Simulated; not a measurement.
# InAs (wurtzite): the structure under pressure

Aim: for InAs (wurtzite), follow the structure under pressure; the runs are relaxing cell and atoms and phonons.

Method: DFT LDA, scalar-relativistic, plane waves, PAW.

## Step 1: Starting point

Symmetry: P6_3mc, No. 186, hexagonal system. The conventional cell has a = 4.274 Å, b = 4.274 Å, c = 7.025 Å, α = 90.00°, β = 90.00°, γ = 120.00°. In (site symmetry 3m) is surrounded by 4 As at 2.62 to 2.63 Å. Around As (site symmetry 3m) lie 4 In at 2.62 to 2.63 Å.

Structure file:

```cif
data_structure
_symmetry_space_group_name_H-M 'P 1'
_symmetry_Int_Tables_number 1
_cell_length_a 4.2740
_cell_length_b 4.2740
_cell_length_c 7.0250
_cell_angle_alpha 90.000
_cell_angle_beta 90.000
_cell_angle_gamma 120.000
_cell_volume 111.13
loop_
_atom_site_label
_atom_site_type_symbol
_atom_site_fract_x
_atom_site_fract_y
_atom_site_fract_z
_atom_site_occupancy
In1 In 0.33333 0.66667 0.00000 1
In2 In 0.66667 0.33333 0.50000 1
As1 As 0.33333 0.66667 0.37500 1
As2 As 0.66667 0.33333 0.87500 1
```

## Step 2: Cell and atoms relaxed at 0 GPa

Input file input.yaml:

```yaml
crystal:
  lattice:
    - [4.274, 0.0, 0.0]
    - [-2.137, 3.7013925758, 0.0]
    - [0.0, 0.0, 7.025]
  atoms:
    - { symbol: In, position: [0.3333333333, 0.6666666667, 0.0] }
    - { symbol: In, position: [0.6666666667, 0.3333333333, 0.5] }
    - { symbol: As, position: [0.3333333333, 0.6666666667, 0.375] }
    - { symbol: As, position: [0.6666666667, 0.3333333333, 0.875] }
scf:
  occupations: { method: gaussian, width: 0.02 }
output:
  forces: true
  stress: true
  eigenvalues: true
  write_density: true
  write_potential: true
  elf: true
  volumetric_format: npy
hamiltonian:
  xc: lda
basis:
  ecutwfc: 500
kpoints:
  mp_grid: { grid: [12, 12, 8] }
relax:
  f_tol: 0.001
  max_steps: 60
  cell: { stress_tol: 0.01, p_target: 0 }
```

On the command line:

```
$ dft run input.yaml --threads 2 --pin off --max-ram 6144MiB --backend cpu --events-out ev --progress --plain --runs-dir out
```

What it wrote, shortened:

```text
Warning: RAYON_NUM_THREADS=2 ignored (pool sized by the plan → 2); use --threads N
[...]
Pseudopotentials: kind: paw
Pseudopotential: In, paw, valence charge 13, recommended cutoff 420 eV (normal), In.paw
Pseudopotential: As, paw, valence charge 15, recommended cutoff 420 eV (normal), As.paw
Functional definition: SPW92
[...]
Crystal: 4 atoms, lattice volume = 111.134 Å³
Basis set: ecut = 500 eV, 2803 PW (Γ)
Bands: 34, of which v1, the nominal top of the filled ones, is band 28 counted from 1 (27 counted from 0)
Symmetry: 12 space group operations
Space group: P63mc (ITA 186), of the structure as read, at distance tolerance 4.8e-5 Å
k-points: 95 of 1152 (time reversal used)
[...]
--- Relaxed structure (4 steps of the walk, 4 accepted, 1 SCFs on fresh bases) ---
  F+E_penalty+E_count = -20462.46043878 eV   max|allowed force component| = 9.873e-5 eV/Å   (the final SCF, on the basis selected at the relaxed cell)
  cell:  # Å, volume = 109.3309 Å³
    - [4.250259289557427, 4.39291389508782e-19, 8.506464046171311e-19]
    - [-2.1251296447787134, 3.680832517427531, -4.2532320230856577e-19]
    - [1.3981729041682074e-18, 2.2278221015820446e-34, 6.988459908732091]
  atoms:
    - { symbol: In, position: [0.33333333333333337, 0.6666666666666667, 0.0003619479958500279] }
    - { symbol: In, position: [0.6666666666666666, 0.33333333333333337, 0.50036194799585] }
    - { symbol: As, position: [0.33333333333333337, 0.6666666666666667, 0.37463805200415] }
    - { symbol: As, position: [0.6666666666666666, 0.33333333333333337, 0.87463805200415] }
```

It took 2.3 min on 2 threads of Arm Neoverse V1, shared host; peak memory 0.62 GiB.

The steps of the relaxation:

| step | E - E(step 1) (eV/cell) | largest force component (eV/Å) | pressure (GPa) | volume (Å³) |
| --- | --- | --- | --- | --- |
| 1 | 0.0000 | 0.0297 | -0.94 | 111.13 |
| 2 | -0.0045 | 0.0150 | 0.45 | 108.52 |
| 3 | -0.0056 | 0.0003 | -0.01 | 109.36 |
| 4 | -0.0056 | 0.0001 | 0.00 | 109.33 |
| 5 | -0.0055 | 0.0001 | 0.00 | 109.33 |

Step 1 is the start. Step 5 repeats the geometry before it on a plane-wave basis chosen anew for that cell, so its energy need not be comparable with the rows above.

«Before» is this run's own start.

|  | before | after | change |
| --- | --- | --- | --- |
| a (Å) | 4.274 | 4.250 | -0.6 % |
| b (Å) | 4.274 | 4.250 | -0.6 % |
| c (Å) | 7.025 | 6.988 | -0.5 % |
| volume (Å³/atom) | 27.78 | 27.33 | -1.6 % |
| shortest distance (Å) | 2.619 | 2.606 | -0.5 % |
| space group (0.01 Å) | P6_3mc | P6_3mc | same |

Forces and stress were held to the start's 12 operations: a distortion of lower symmetry was not tested.

Density in a lattice plane of the grid's cell (edges 4.25 and 6.99 Å, at 0.333 of the third edge), which holds In and As.

Ten even steps from '0' (0.02 e/Å³) to '9' (22.96 e/Å³):
```
00000000121000
00000000397200
00000000398200
00000000021000
00000000000000
00000000000000
00000000000000
00000000000000
00000000132100
00000000244200
00000000132100
00000000000000
00000000000000
00000000000000
00000000000000
00000000000000
00000000000000
00000000000000
00000000000000
00000000000000
```
Columns run along the first of these edges and rows up along the second, over one cell in 14 and 20 even steps from the bottom left corner. Atoms in the plane (fractional): In at (0.67, 0.50), As at (0.67, 0.87).

ELF in the same plane.

Ten even steps from ' ' (0.00) to '@' (0.71):
```
**------==##@@@@##****%%@@@@
##==----++%%@@%%==::::**@@@@
##==::::++%%@@%%==::::**@@@@
**::....--##%%@@##****%%@@%%
--..    ::++##@@@@@@@@@@@@##
::      ..--++##%%%%%%%%##==
..      ..::----------------
::......::::------::--------
----------------..    ::----
==******++==----      ..----
**##%%%%##++----..    ::----
##%%%%%%%%**==------------==
##%%%%%%##**==------------++
****####**++==--::::::::--==
--++++++==--::............::
::--==----....            ..
..::--::::....            ..
::::----::::::----==------::
----------==++##########**++
==--------++%%@@@@%%%%@@@@##
```
Columns run along the first of these edges and rows up along the second, over one cell in 14 and 20 even steps from the bottom left corner. Atoms in the plane (fractional): In at (0.67, 0.50), As at (0.67, 0.87).

Both are smooth fields of the valence electrons: close to the nuclei they are not physical.

Maxima of ELF outside the ion cores: 0.74 on the As–In line, 1.0 Å from As.

(Part 1 of 3 ends here.)
